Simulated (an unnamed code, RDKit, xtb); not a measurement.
**Isomers of C5H7F3O, a sample narrowed down**

Which of a sample of isomers of C5H7F3O is the most stable in the gas at 298.15 K, and what are its properties? The sample is small against all isomers, and the most stable one of this formula need not be in it.

Plan: many cheap relaxations first (GFN2-xTB), then density-functional screening, relaxation at B3LYP-D3(BJ)/def2-SVP, vibrations (at GFN2-xTB) and a final energy. The numbers are computed, not measured.

**1. Candidates**

Isomers were taken from a list of plausible structures; this is a sample, not all of them. That gives 14 candidates.

```tsv
label	SMILES	spin
c034	C=C([C@H](C)O)C(F)(F)F	singlet
c117	C=CC[C@H](O)C(F)(F)F	singlet
c211	FC(F)[C@@H]1CO[C@@H](F)C1	singlet
c239	FC(F)(F)[C@@H]1CCCO1	singlet
c411	FC[C@@H](F)[C@]1(F)CCO1	singlet
c430	C=C[C@](C)(O)C(F)(F)F	singlet
c487	C[C@@H]1OC[C@H]1C(F)(F)F	singlet
c497	CC1(OC(F)(F)F)CC1	singlet
c685	FC(F)(F)[C@@H]1CCOC1	singlet
c841	O=CCCCC(F)(F)F	singlet
c849	OC1(C(F)(F)F)CCC1	singlet
c868	C=C(CO)C(F)(F)CF	singlet
c933	FC(F)[C@@H]1CO[C@H](F)C1	singlet
c970	FC(F)O[C@H]1C[C@@H](F)C1	singlet
```

Candidates are built by distance geometry, with a force field where one applies, in up to four conformers (letters a to d).

**2. Cheap relaxation of all starts**

All 38 starts are relaxed the same way. One of them, c868a (taken from a list of plausible isomers, embedded by distance geometry and MMFF94), in full:

start.xyz reads:

```xyz
16
c868a
C     -1.534164    -0.704349     0.671662
C     -0.784608    -0.149460    -0.282579
C     -0.928850     1.358613    -0.598583
C      0.214691    -0.925764    -1.076397
C      1.694599    -0.568770    -0.837499
F      0.015579    -2.269109    -0.885828
F     -0.100020    -0.735663    -2.402283
F      1.978678    -0.648286     0.469463
O      0.232427     1.980705    -0.126350
H     -2.293625    -0.154154     1.247503
H     -1.476576    -1.790703     0.915346
H     -1.799487     1.780081    -0.146680
H     -1.024467     1.459489    -1.669190
H      0.287968     1.891509     0.853461
H      1.910495     0.391406    -1.198828
H      2.327895    -1.278940    -1.385003
```

Command:

```console
xtb start.xyz --gfn 2 --opt
```

Log (excerpt; [...] marks lines left out):

```text
* xtb version 6.7.1
[...]
          :  # basis functions                  43          :
[...]
          :  # electrons                        54          :
[...]
          :  Hamiltonian                  GFN2-xTB          :
[...]
          :  net charge                          0          :
          :  unpaired electrons                  0          :
[...]
   *** convergence criteria satisfied after 11 iterations ***
[...]
   *** GEOMETRY OPTIMIZATION CONVERGED AFTER 13 ITERATIONS ***
[...]
   *** convergence criteria satisfied after 3 iterations ***
[...]
         ::                     SUMMARY                     ::
         :::::::::::::::::::::::::::::::::::::::::::::::::::::
         :: total energy             -32.504419223974 Eh    ::
         :: gradient norm              0.000982506237 Eh/a0 ::
         :: HOMO-LUMO gap              4.890838399514 eV    ::
         ::.................................................::
         :: SCC energy               -32.750380587973 Eh    ::
         :: -> isotropic ES            0.063883773159 Eh    ::
         :: -> anisotropic ES         -0.000392274551 Eh    ::
         :: -> anisotropic XC         -0.010970885973 Eh    ::
         :: -> dispersion             -0.010634938106 Eh    ::
         :: repulsion energy           0.245961363998 Eh    ::
         :: add. restraining           0.000000000000 Eh    ::
         :: total charge              -0.000000000000 e     ::
         :::::::::::::::::::::::::::::::::::::::::::::::::::::
[...]
        27        2.0000           -0.4331203             -11.7858 (HOMO)
        28                         -0.2533853              -6.8950 (LUMO)
[...]
     #   Z          covCN         q      C6AA      α(0)
     1   6          2.843    -0.079    29.974     8.972
     2   6          2.938    -0.018    28.467     8.750
     3   6          3.680     0.074    19.544     6.332
     4   6          3.525     0.327    16.746     6.023
     5   6          3.610     0.093    19.518     6.380
     6   9          0.788    -0.225    11.497     4.005
     7   9          0.789    -0.232    11.568     4.018
     8   9          0.784    -0.239    11.642     4.030
     9   8          1.655    -0.434    21.513     6.261
    10   1          0.926     0.065     2.146     2.291
    11   1          0.926     0.077     2.005     2.215
    12   1          0.924     0.039     2.465     2.455
    13   1          0.924     0.072     2.059     2.244
    14   1          0.805     0.300     0.722     1.335
[...]
     #   Z sym  total        # sym  WBO       # sym  WBO       # sym  WBO
 ---------------------------------------------------------------------------
     1   6      3.986 --     2      1.947    10      0.972    11      0.970
     2   6      3.980 --     1      1.947     3      0.992     4      0.963
     3   6      3.958 --     9      0.998     2      0.992    12      0.967
                            13      0.960
     4   6      3.848 --     2      0.963     5      0.954     6      0.940
                             7      0.929
     5   6      3.898 --    16      0.964    15      0.961     4      0.954
                             8      0.951
     6   9      1.045 --     4      0.940
     7   9      1.036 --     4      0.929
     8   9      1.011 --     5      0.951
     9   8      1.971 --     3      0.998    14      0.896
    10   1      0.996 --     1      0.972
[...]
molecular dipole:
                 x           y           z       tot (Debye)
 q only:       -0.282       0.418       0.489
   full:       -0.297       0.360       0.601       1.934
molecular quadrupole (traceless):
[...]
          | TOTAL ENERGY              -32.504419223974 Eh   |
          | GRADIENT NORM               0.000982506237 Eh/α |
          | HOMO-LUMO GAP               4.890838399514 eV   |
           -------------------------------------------------
[...]
```

**3. The minima found**

38 of the 38 relaxations converged; 2 ended on a minimum already found. 36 distinct structures remain, the lowest 22 here:

```tsv
label	start	SMILES after	spin	energy (kcal/mol)
c933a	drawn	FC(F)[C@@H]1CO[C@H](F)C1	singlet	0.0
c211c	drawn	FC(F)[C@@H]1CO[C@@H](F)C1	singlet	0.3
c211d	drawn	FC(F)[C@@H]1CO[C@@H](F)C1	singlet	1.4
c211a	drawn	FC(F)[C@@H]1CO[C@@H](F)C1	singlet	1.7
c685b	drawn	FC(F)(F)[C@@H]1CCOC1	singlet	1.9
c685a	drawn	FC(F)(F)[C@@H]1CCOC1	singlet	1.9
c933b	drawn	FC(F)[C@@H]1CO[C@H](F)C1	singlet	1.9
c239a	drawn	FC(F)(F)[C@@H]1CCCO1	singlet	2.9
c497a	drawn	CC1(OC(F)(F)F)CC1	singlet	9.4
c849a	drawn	OC1(C(F)(F)F)CCC1	singlet	13.4
c970b	drawn	FC(F)O[C@H]1C[C@@H](F)C1	singlet	15.2
c970a	drawn	FC(F)O[C@H]1C[C@@H](F)C1	singlet	15.2
c841a	drawn	O=CCCCC(F)(F)F	singlet	16.1
c841b	drawn	O=CCCCC(F)(F)F	singlet	16.9
c841c	drawn	O=CCCCC(F)(F)F	singlet	17.4
c841d	drawn	O=CCCCC(F)(F)F	singlet	17.7
c487a	drawn	C[C@@H]1OC[C@H]1C(F)(F)F	singlet	17.9
c411a	drawn	FC[C@@H](F)[C@]1(F)CCO1	singlet	24.7
c411c	drawn	FC[C@@H](F)[C@]1(F)CCO1	singlet	25.8
c411d	drawn	FC[C@@H](F)[C@]1(F)CCO1	singlet	25.9
c034c	drawn	C=C([C@H](C)O)C(F)(F)F	singlet	27.1
c430a	drawn	C=C[C@](C)(O)C(F)(F)F	singlet	27.4
```

**4. Second filter: single points**

A choice of the minima (the low ones first, few conformers of a pattern, up to a cap) and the lowest that fell apart get a single point at r2SCAN-D4/def2-SVP on the tight-binding geometry, and one at HF/STO-3G for comparison. The lowest singlets are also tried as triplets at the same geometry (label ending in t). Within 30 kcal/mol but not screened, among others: c211a, c841c, c841d, c411d, c034c, c430a, c034a, c430b, c430c, c411b and 1 more. The first, c933a:

input.yaml reads:

```yaml
basis:
  gaussian:
    orbitals: def2-SVP
crystal:
  periodic: [false, false, false]
  atoms:
    - {symbol: C, position_ang: [-1.353263, -0.767366, -0.841161]}
    - {symbol: C, position_ang: [-0.261330, -0.050513, -0.049837]}
    - {symbol: C, position_ang: [-0.842656, 0.609675, 1.215322]}
    - {symbol: C, position_ang: [-0.562158, 2.286348, -0.312770]}
    - {symbol: C, position_ang: [0.291731, 1.136982, -0.845556]}
    - {symbol: F, position_ang: [-0.824499, -1.358936, -1.939366]}
    - {symbol: F, position_ang: [-1.893125, -1.767081, -0.101200]}
    - {symbol: F, position_ang: [-1.755932, 2.322636, -1.031688]}
    - {symbol: O, position_ang: [-0.817220, 2.020868, 1.003329]}
    - {symbol: H, position_ang: [-2.169251, -0.107111, -1.168828]}
    - {symbol: H, position_ang: [0.508763, -0.784620, 0.192414]}
    - {symbol: H, position_ang: [-1.870980, 0.283598, 1.402056]}
    - {symbol: H, position_ang: [-0.240625, 0.405770, 2.103463]}
    - {symbol: H, position_ang: [-0.132876, 3.288091, -0.412352]}
    - {symbol: H, position_ang: [1.336722, 1.319649, -0.601458]}
    - {symbol: H, position_ang: [0.184267, 1.014702, -1.921246]}
hamiltonian:
  xc: r2scan
  dispersion: d4
scf:
  lower_state_search: "off"
```

Command:

```console
dft run input.yaml --threads 4 --pin off --max-ram 7830MiB --events-out events.jsonl --progress --plain --runs-dir runs
```

Log (excerpt; [...] marks lines left out):

```text
Warning: RAYON_NUM_THREADS=4 ignored (pool sized by the plan → 4); use --threads N
Functional definition: r2SCAN
  name "r2SCAN"
[...]
1783 factors; their error is unknown
[...]
mean field -15477.53605645 eV, -568.7889590239 hartree, gradient 5.5e-6 eV, S^2 0.000000; 0 other end points of the search recorded, 0 dependent functions left out
reference -15477.53606567 eV, -568.7889593628 hartree; 36, 36 occupied and 125, 125 virtual orbitals, 1783 factors
Total energy: -15477.63530302 eV, -568.7926062681 hartree
Checks for a lower state left out: stability, starts, cluster_reference, orbital_swaps, neighbouring_geometries, increment
```

It took 2.3 s on 4 threads of Arm Neoverse V1, shared host.

Relative energies in kcal/mol, each column from its lowest structure that stays in one piece:

```tsv
label	SMILES	spin	GFN2-xTB	HF/STO-3G	r2SCAN-D4/def2-SVP
c841a	O=CCCCC(F)(F)F	singlet	16.1	28.6	0.0
c841b	O=CCCCC(F)(F)F	singlet	16.9	28.5	2.6
c239a	FC(F)(F)[C@@H]1CCCO1	singlet	2.9	0.2	2.7
c685b	FC(F)(F)[C@@H]1CCOC1	singlet	1.9	0.0	3.2
c685a	FC(F)(F)[C@@H]1CCOC1	singlet	1.9	0.0	3.3
c933a	FC(F)[C@@H]1CO[C@H](F)C1	singlet	0.0	8.7	7.4
c211d	FC(F)[C@@H]1CO[C@@H](F)C1	singlet	1.4	9.0	8.1
c211c	FC(F)[C@@H]1CO[C@@H](F)C1	singlet	0.3	7.8	8.7
c933b	FC(F)[C@@H]1CO[C@H](F)C1	singlet	1.9	8.3	9.7
c849a	OC1(C(F)(F)F)CCC1	singlet	13.4	26.7	13.7
c497a	CC1(OC(F)(F)F)CC1	singlet	9.4	33.8	14.1
c487a	C[C@@H]1OC[C@H]1C(F)(F)F	singlet	17.9	19.8	19.1
c970b	FC(F)O[C@H]1C[C@@H](F)C1	singlet	15.2	29.2	27.9
c970a	FC(F)O[C@H]1C[C@@H](F)C1	singlet	15.2	29.2	27.9
c411a	FC[C@@H](F)[C@]1(F)CCO1	singlet	24.7	36.0	37.0
c411c	FC[C@@H](F)[C@]1(F)CCO1	singlet	25.8	37.2	39.9
c841at	O=CCCCC(F)(F)F	triplet	–	–	84.0
c239at	FC(F)(F)[C@@H]1CCCO1	triplet	–	–	179.1
```

Measured from c841a, GFN2-xTB misplaces c411c by 30 kcal/mol against r2SCAN-D4/def2-SVP, so minima dropped on its energies alone could hide the lowest isomer.

**5. Relaxing the best candidates**

6 candidates are relaxed at B3LYP-D3(BJ)/def2-SVP (chosen among the lowest in one piece, one conformer a pattern). The first, c841a:

input.yaml reads:

```yaml
crystal:
  periodic: [false, false, false]
  atoms:
    - symbol: C
      position_ang: [-1.810018, -1.139075, -1.462736]
    - symbol: C
      position_ang: [-1.934221, -0.606660, -0.064130]
    - symbol: C
      position_ang: [-0.790243, -1.030723, 0.857143]
    - symbol: C
      position_ang: [0.580014, -0.507455, 0.418294]
    - symbol: C
      position_ang: [0.697480, 1.001266, 0.493456]
    - symbol: F
      position_ang: [0.236205, 1.501969, 1.652597]
    - symbol: F
      position_ang: [0.024543, 1.639991, -0.479721]
    - symbol: F
      position_ang: [1.972771, 1.404454, 0.389381]
    - symbol: O
      position_ang: [-0.935467, -1.851022, -1.867893]
    - symbol: H
      position_ang: [-2.635214, -0.811394, -2.124497]
    - symbol: H
      position_ang: [-2.883824, -0.972470, 0.336651]
    - symbol: H
      position_ang: [-2.023422, 0.480039, -0.125881]
    - symbol: H
      position_ang: [-0.999993, -0.690420, 1.872948]
    - symbol: H
      position_ang: [-0.735918, -2.120329, 0.865180]
    - symbol: H
      position_ang: [1.354637, -0.915123, 1.070707]
    - symbol: H
      position_ang: [0.792983, -0.810961, -0.607624]
basis:
  gaussian:
    orbitals: def2-SVP
hamiltonian:
  xc: {name: B3LYP}
  dispersion: d3bj
scf:
  lower_state_search: off
relax:
  f_tol: 0.006
```

Command:

```console
dft run input.yaml --threads 4 --pin off --max-ram 7830MiB --events-out events.jsonl --progress --plain --runs-dir runs
```

Log (excerpt; [...] marks lines left out):

```text
Warning: RAYON_NUM_THREADS=4 ignored (pool sized by the plan → 4); use --threads N
[...]
Functional definition: B3LYP
  name "B3LYP"
[...]
1784 factors; integrals over basis functions are off by at most 3.4e-4 eV
[...]
mean field -15485.40290247 eV, -569.0780602826 hartree, gradient 3.5e-6 eV, S^2 0.000000; 0 other end points of the search recorded, 0 dependent functions left out
[...]
reference -15485.40313006 eV, -569.0780686464 hartree; 36, 36 occupied and 125, 125 virtual orbitals, 1784 factors
relax step   1: F+E_penalty+E_count = -15486.01450106 eV  Δ(F+E_penalty+E_count) = +0.000e0 eV  max|allowed force component| = 5.569e-1 eV/Å  Δτ_max = 0.0000 Å  (16 SCF iters, accepted)
[...]
relax step   5: F+E_penalty+E_count = -15486.06327713 eV  Δ(F+E_penalty+E_count) = -8.680e-4 eV  max|allowed force component| = 3.061e-2 eV/Å  Δτ_max = 0.0095 Å  (21 SCF iters, accepted)
[...]
Atom 7 at     1.989334     1.392518     0.297794 Å, force    -0.000082    -0.000549    -0.000513 eV/Å
Atom 8 at    -0.932756    -1.771630    -1.921772 Å, force    -0.000763    -0.000090    -0.000054 eV/Å
Atom 9 at    -2.664918    -0.753220    -2.155339 Å, force    -0.000355    -0.001530     0.001066 eV/Å
Atom 10 at    -2.898486    -1.038207     0.324931 Å, force     0.000991     0.000654     0.000545 eV/Å
Atom 11 at    -2.099750     0.467059    -0.072256 Å, force     0.001056    -0.000142    -0.000658 eV/Å
Atom 12 at    -1.020827    -0.725696     1.885299 Å, force     0.000050     0.000518    -0.000237 eV/Å
Atom 13 at    -0.719756    -2.136541     0.864126 Å, force    -0.000177    -0.000245    -0.000455 eV/Å
Atom 14 at     1.347254    -0.873067     1.182807 Å, force    -0.000712     0.000786     0.000652 eV/Å
Atom 15 at     0.884011    -0.856217    -0.529668 Å, force    -0.000822    -0.000279     0.000206 eV/Å
Dipole moment:    -0.399070    -0.172215     0.271150 e Å
Checks for a lower state left out: stability, starts, cluster_reference, orbital_swaps, neighbouring_geometries, increment
```

It took 46 s on 4 threads of Arm Neoverse V1, shared host.

Energy change by step (eV): 0.0000, -0.0437, -0.0479, -0.0476, -0.0488, -0.0495, -0.0499, -0.0503, -0.0504, -0.0504, -0.0504, -0.0505, -0.0505, -0.0505, -0.0505, -0.0505.

After the run. Bond lengths: C1–C2 1.508 Å, C2–C3 1.530 Å, C3–C4 1.533 Å, C4–C5 1.509 Å, C5–F6 1.349 Å, C5–F7 1.353 Å, C5–F8 1.343 Å, C1–O9 1.207 Å, C1–H10 1.123 Å, C2–H11 1.107 Å, C2–H12 1.104 Å, C3–H13 1.101 Å, C3–H14 1.101 Å, C4–H15 1.101 Å, C4–H16 1.099 Å. Some angles: C1–C2–C3 115.1°, C2–C1–O9 125.0°, C2–C3–C4 116.0°, C3–C4–C5 114.9°, C4–C5–F6 112.1°, C4–C5–F7 112.1°, C4–C5–F8 111.4°, F6–C5–F7 106.7°, F6–C5–F8 107.3°, F7–C5–F8 106.9°.

**6. After refinement**

```tsv
label	spin	r2SCAN-D4/def2-SVP (kcal/mol)	B3LYP-D3(BJ)/def2-SVP, relaxed (kcal/mol)	time
c841a	singlet	0.0	0.0	46 s
c239a	singlet	2.7	5.2	20 s
c685b	singlet	3.2	5.9	26 s
c933a	singlet	7.4	8.4	29 s
c211d	singlet	8.1	9.4	26 s
c849a	singlet	13.7	16.3	23 s
```

c841a: Bond lengths: C1–C2 1.508 Å, C2–C3 1.530 Å, C3–C4 1.533 Å, C4–C5 1.509 Å, C5–F6 1.349 Å, C5–F7 1.353 Å, C5–F8 1.343 Å, C1–O9 1.207 Å, C1–H10 1.123 Å, C2–H11 1.107 Å, C2–H12 1.104 Å, C3–H13 1.101 Å, C3–H14 1.101 Å, C4–H15 1.101 Å, C4–H16 1.099 Å. Some angles: C1–C2–C3 115.1°, C2–C1–O9 125.0°, C2–C3–C4 116.0°, C3–C4–C5 114.9°, C4–C5–F6 112.1°, C4–C5–F7 112.1°, C4–C5–F8 111.4°, F6–C5–F7 106.7°, F6–C5–F8 107.3°, F7–C5–F8 106.9°.

c239a: Bond lengths: C1–C2 1.528 Å, C2–C3 1.537 Å, C3–C4 1.534 Å, C4–C5 1.529 Å, C1–F6 1.348 Å, C1–F7 1.346 Å, C1–F8 1.337 Å, C2–O9 1.411 Å, C5–O9 1.429 Å, C2–H10 1.104 Å, C3–H11 1.101 Å, C3–H12 1.099 Å, C4–H13 1.099 Å, C4–H14 1.100 Å, C5–H15 1.107 Å, C5–H16 1.101 Å. Some angles: C1–C2–C3 113.0°, C1–C2–O9 109.0°, C3–C2–O9 106.9°, C2–C1–F6 110.2°, C2–C1–F7 112.1°, C2–C1–F8 111.5°, F6–C1–F7 107.4°, F6–C1–F8 107.7°, F7–C1–F8 107.6°, C2–C3–C4 102.2°.

c685b: Bond lengths: C1–C2 1.513 Å, C2–C3 1.546 Å, C3–C4 1.532 Å, C2–C5 1.557 Å, C1–F6 1.344 Å, C1–F7 1.349 Å, C1–F8 1.346 Å, C4–O9 1.415 Å, C5–O9 1.412 Å, C2–H10 1.099 Å, C3–H11 1.099 Å, C3–H12 1.099 Å, C4–H13 1.108 Å, C4–H14 1.099 Å, C5–H15 1.106 Å, C5–H16 1.099 Å. Some angles: C1–C2–C3 112.7°, C1–C2–C5 112.0°, C3–C2–C5 103.4°, C2–C1–F6 111.7°, C2–C1–F7 112.0°, C2–C1–F8 111.3°, F6–C1–F7 107.1°, F6–C1–F8 107.4°, F7–C1–F8 107.1°, C2–C3–C4 102.4°.

c933a: Bond lengths: C1–C2 1.520 Å, C2–C3 1.540 Å, C2–C5 1.537 Å, C4–C5 1.522 Å, C1–F6 1.362 Å, C1–F7 1.364 Å, C4–F8 1.398 Å, C3–O9 1.435 Å, C4–O9 1.376 Å, C1–H10 1.102 Å, C2–H11 1.100 Å, C3–H12 1.101 Å, C3–H13 1.101 Å, C4–H14 1.100 Å, C5–H15 1.100 Å, C5–H16 1.098 Å. Some angles: C1–C2–C3 111.9°, C1–C2–C5 112.5°, C3–C2–C5 102.1°, C2–C1–F6 109.7°, C2–C1–F7 109.3°, F6–C1–F7 107.5°, C2–C3–O9 106.5°, C2–C5–C4 101.6°, C5–C4–F8 108.7°, C5–C4–O9 106.3°.

**7. Harmonic analysis of the finalists**

The lowest few in one piece go on as finalists (c849a drops out). In this search the thermal terms come from GFN2-xTB at its own nearest minimum. The first, c841a:

start.xyz reads:

```xyz
16
c841a
C     -1.826996    -1.087900    -1.487582
C     -1.945175    -0.625533    -0.056678
C     -0.788223    -1.037766     0.855259
C      0.595789    -0.501771     0.469507
C      0.715804     1.002881     0.468740
F      0.280867     1.546484     1.623674
F     -0.005861     1.570693    -0.524967
F      1.989334     1.392518     0.297794
O     -0.932756    -1.771630    -1.921772
H     -2.664918    -0.753220    -2.155339
H     -2.898486    -1.038207     0.324931
H     -2.099750     0.467059    -0.072256
H     -1.020827    -0.725696     1.885299
H     -0.719756    -2.136541     0.864126
H      1.347254    -0.873067     1.182807
H      0.884011    -0.856217    -0.529668
```

Command:

```console
xtb start.xyz --gfn 2 --ohess tight
```

Log (excerpt; [...] marks lines left out):

```text
* xtb version 6.7.1
[...]
          :  # basis functions                  43          :
[...]
          :  # electrons                        54          :
[...]
          :  Hamiltonian                  GFN2-xTB          :
[...]
          :  net charge                          0          :
          :  unpaired electrons                  0          :
[...]
   *** convergence criteria satisfied after 11 iterations ***
[...]
   *** GEOMETRY OPTIMIZATION CONVERGED AFTER 12 ITERATIONS ***
[...]
   *** convergence criteria satisfied after 3 iterations ***
[...]
         ::                     SUMMARY                     ::
         :::::::::::::::::::::::::::::::::::::::::::::::::::::
         :: total energy             -32.535574813100 Eh    ::
         :: gradient norm              0.000250200163 Eh/a0 ::
         :: HOMO-LUMO gap              3.861078326659 eV    ::
         ::.................................................::
         :: SCC energy               -32.778590542784 Eh    ::
         :: -> isotropic ES            0.064349198004 Eh    ::
         :: -> anisotropic ES          0.000626637562 Eh    ::
         :: -> anisotropic XC         -0.012218705755 Eh    ::
         :: -> dispersion             -0.010200524078 Eh    ::
         :: repulsion energy           0.243015729683 Eh    ::
         :: add. restraining           0.000000000000 Eh    ::
         :: total charge               0.000000000000 e     ::
         :::::::::::::::::::::::::::::::::::::::::::::::::::::
[...]
        27        2.0000           -0.4181449             -11.3783 (HOMO)
        28                         -0.2762528              -7.5172 (LUMO)
[...]
molecular dipole:
                 x           y           z       tot (Debye)
 q only:       -0.801      -0.672       0.520
   full:       -0.948      -0.583       0.547       3.151
molecular quadrupole (traceless):
[...]
          | TOTAL ENERGY              -32.535574813101 Eh   |
          | TOTAL ENTHALPY            -32.410088559856 Eh   |
          | TOTAL FREE ENERGY         -32.455366657863 Eh   |
          | GRADIENT NORM               0.000250257218 Eh/α |
[...]
```

**8. Thermal terms of the finalists**

As xtb prints them, at 298.15 K, with its own treatment of low modes:

```tsv
label	SMILES	spin	lowest mode (cm⁻¹)	zero-point (kcal/mol)	G − E (kcal/mol)
c841a	O=CCCCC(F)(F)F	singlet	24	72.2	50.3
c239a	FC(F)(F)[C@@H]1CCCO1	singlet	41	73.9	52.8
c685b	FC(F)(F)[C@@H]1CCOC1	singlet	54	74.0	53.0
c933a	FC(F)[C@@H]1CO[C@H](F)C1	singlet	57	74.0	52.8
c211d	FC(F)[C@@H]1CO[C@@H](F)C1	singlet	48	74.0	52.6
```

(Continued in part 2 of 2.)
